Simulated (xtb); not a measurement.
# SnNH4ClO2 (SMILES [NH2][Sn]([OH])([OH])[Cl]): GFN1-xTB

What is the solvation energy at fixed shape (GBSA, dmso) of SnNH4ClO2 at GFN1-xTB? 

Program for the calculation: xtb 6.7.1.

3 further runs of the same task are left out: 1 that didn't finish, 2 set aside as unsound or not needed.

## (1) The molecule

SnNH4ClO2: 9 atoms, total charge 0, spin state singlet. SMILES: `[NH2][Sn]([OH])([OH])[Cl]`. The shape was relaxed beforehand at GFN2-xTB. This is one conformer, not always the lowest.

Bond lengths: N1–Sn2 2.012 Å, Sn2–O3 1.934 Å, Sn2–O4 1.932 Å, Sn2–Cl5 2.267 Å, N1–H6 1.016 Å, N1–H7 1.015 Å, O3–H8 0.957 Å, O4–H9 0.958 Å. Some angles: N1–Sn2–O3 110.9°, N1–Sn2–O4 111.7°, N1–Sn2–Cl5 112.3°, O3–Sn2–O4 103.4°, O3–Sn2–Cl5 108.2°, O4–Sn2–Cl5 109.9°, Sn2–N1–H6 110.0°, Sn2–N1–H7 111.4°, Sn2–O3–H8 115.4°, Sn2–O4–H9 113.8°.

## (2) Energy and gradient at GFN1-xTB

File .CHRG:

```
0
```

File .UHF:

```
0
```

File struc.tmol:

```
$coord
     -0.712653516119      0.594885784032     -3.111585242286  n
      0.424999405428      0.290696569751      0.503290758772  sn
      1.852649698061     -3.010995120672      1.147914134404  o
     -2.386232766610      0.464022249902      2.824989378226  o
      3.355511090453      3.240011029716      1.539200825769  cl
     -2.599412770729      0.266338000005     -3.234889871918  h
     -0.428155248056      2.367165430012     -3.786803283876  h
      2.864938188500     -3.692694922870     -0.187007297293  h
     -2.204800161385     -0.607131209320      4.272595178734  h
$end
```

The run is started by

```sh
$ xtb struc.tmol --grad --json --gfn 1 > out.txt 2> xtb.err
```

The log of the run:

```text
* xtb version 6.7.1
[...]
          :  # basis functions                  40          :
[...]
          :  # electrons                        32          :
[...]
          :  Hamiltonian                  GFN1-xTB          :
[...]
          :  net charge                          0          :
          :  unpaired electrons                  0          :
[...]
   *** convergence criteria satisfied after 10 iterations ***
[...]
         ::                     SUMMARY                     ::
         :::::::::::::::::::::::::::::::::::::::::::::::::::::
         :: total energy             -21.522015355072 Eh    ::
         :: gradient norm              0.032017808197 Eh/a0 ::
         :: HOMO-LUMO gap              3.575588995698 eV    ::
         ::.................................................::
         :: SCC energy               -21.610273605185 Eh    ::
         :: -> electrostatic           0.099369488983 Eh    ::
         :: repulsion energy           0.091334000371 Eh    ::
         :: dispersion energy         -0.003075750259 Eh    ::
         :: halogen bond corr.         0.000000000000 Eh    ::
         :: add. restraining           0.000000000000 Eh    ::
         :: total charge               0.000000000000 e     ::
         :::::::::::::::::::::::::::::::::::::::::::::::::::::
[...]
        16        2.0000           -0.4443422             -12.0912 (HOMO)
        17                         -0.3129417              -8.5156 (LUMO)
[...]
     #   Z sym  total        # sym  WBO       # sym  WBO       # sym  WBO
 ---------------------------------------------------------------------------
     1   7      3.066 --     7      0.960     6      0.958     2      0.590
                             5      0.241     4      0.160     3      0.152
     2  50      2.993 --     4      0.817     3      0.815     5      0.784
                             1      0.590
     3   8      2.064 --     8      0.882     2      0.815     1      0.152
                             5      0.124
     4   8      2.068 --     9      0.874     2      0.817     1      0.160
                             5      0.126
     5  17      1.281 --     2      0.784     1      0.241     4      0.126
                             3      0.124
     6   1      0.957 --     1      0.958
     7   1      0.962 --     1      0.960
     8   1      0.887 --     3      0.882
[...]
          | TOTAL ENERGY              -21.522015355072 Eh   |
          | GRADIENT NORM               0.032017808197 Eh/α |
          | HOMO-LUMO GAP               3.575588995698 eV   |
           -------------------------------------------------
[...]
```

Standard error:

```text
normal termination of xtb
```

Run time: 0.026 s. Hardware: 1 thread of Arm Neoverse V1, shared host.

## (3) A single-point energy at GFN1-xTB (GBSA dmso)

File geo.gen:

```
9 C
 N Sn O Cl H
   1  1     -0.37712000      0.31480000     -1.64658000
   2  2      0.22490000      0.15383000      0.26633000
   3  3      0.98038000     -1.59335000      0.60745000
   4  3     -1.26274000      0.24555000      1.49492000
   5  4      1.77566000      1.71454000      0.81451000
   6  5     -1.37555000      0.14094000     -1.71183000
   7  5     -0.22657000      1.25265000     -2.00389000
   8  5      1.51606000     -1.95409000     -0.09896000
   9  5     -1.16673000     -0.32128000      2.26096000
```

The run is started by

```sh
$ xtb geo.gen --scc --gbsa dmso --norestart --gfn 1 --chrg 0 > geo.out
```

The log of the run (excerpt; [...] marks lines left out):

```text
* xtb version 6.7.1
[...]
      * Solvation model:               GBSA
        Solvent                        dmso
[...]
        Solvent mass                       7.8130E+01 g/mol
[...]
          :  # basis functions                  40          :
[...]
          :  # electrons                        32          :
[...]
          :  Hamiltonian                  GFN1-xTB          :
[...]
          :  net charge                          0          :
          :  unpaired electrons                  0          :
[...]
   *** convergence criteria satisfied after 9 iterations ***
[...]
         ::                     SUMMARY                     ::
         :::::::::::::::::::::::::::::::::::::::::::::::::::::
         :: total energy             -21.542608784648 Eh    ::
         :: w/o Gsasa/hb/shift       -21.538479711622 Eh    ::
         :: gradient norm              0.033498944273 Eh/a0 ::
         :: HOMO-LUMO gap              3.576794268892 eV    ::
         ::.................................................::
         :: SCC energy               -21.630867034762 Eh    ::
         :: -> electrostatic           0.112022640706 Eh    ::
         :: -> Gsolv                  -0.022022392420 Eh    ::
         ::    -> Gelec               -0.017893319395 Eh    ::
         ::    -> Gsasa               -0.002758558780 Eh    ::
         ::    -> Ghb                 -0.005590701507 Eh    ::
         ::    -> Gshift               0.004220187262 Eh    ::
         :: repulsion energy           0.091334000373 Eh    ::
         :: dispersion energy         -0.003075750259 Eh    ::
         :: halogen bond corr.         0.000000000000 Eh    ::
[...]
        16        2.0000           -0.4568347             -12.4311 (HOMO)
        17                         -0.3253900              -8.8543 (LUMO)
[...]
          | TOTAL ENERGY              -21.542608784648 Eh   |
          | GRADIENT NORM               0.033498944273 Eh/α |
          | HOMO-LUMO GAP               3.576794268892 eV   |
           -------------------------------------------------
[...]
```

Standard error:

```text
normal termination of xtb
```

Run time: 0.026 s. Hardware: 1 thread of Arm Neoverse V1, shared host.

## (4) Results

Level: GFN1-xTB.

```
                                        quantity         value
                         gas phase: total energy  -21.52202 Eh
                        gas phase: dipole moment        2.85 D
                          gas phase: HOMO energy     -12.09 eV
                          gas phase: LUMO energy      -8.52 eV
                        gas phase: HOMO–LUMO gap       3.58 eV
                    gas phase: dispersion energy  -8.08 kJ/mol
             gas phase: largest force on an atom    1.000 eV/Å
                        GBSA, dmso: total energy  -21.54261 Eh
                       GBSA, dmso: dipole moment        2.97 D
                         GBSA, dmso: HOMO energy     -12.43 eV
                         GBSA, dmso: LUMO energy      -8.85 eV
                       GBSA, dmso: HOMO–LUMO gap       3.58 eV
                   GBSA, dmso: dispersion energy  -8.08 kJ/mol
          GBSA, dmso: solvent term in the energy  -57.8 kJ/mol
energy change from gas to solvent at fixed shape     -0.560 eV
```

In words: The solvent model (GBSA, dmso) lowers the energy by 0.56 eV (−54.1 kJ/mol) at the same shape. The largest force (gas phase) is 1.00 eV/Å: the shape isn't a stationary point for this species at this level. Mulliken charges (gas phase) run from -0.58 on O3 to +0.61 on Sn2. Mulliken charges (GBSA, dmso) run from -0.62 on O4 to +0.59 on Sn2.
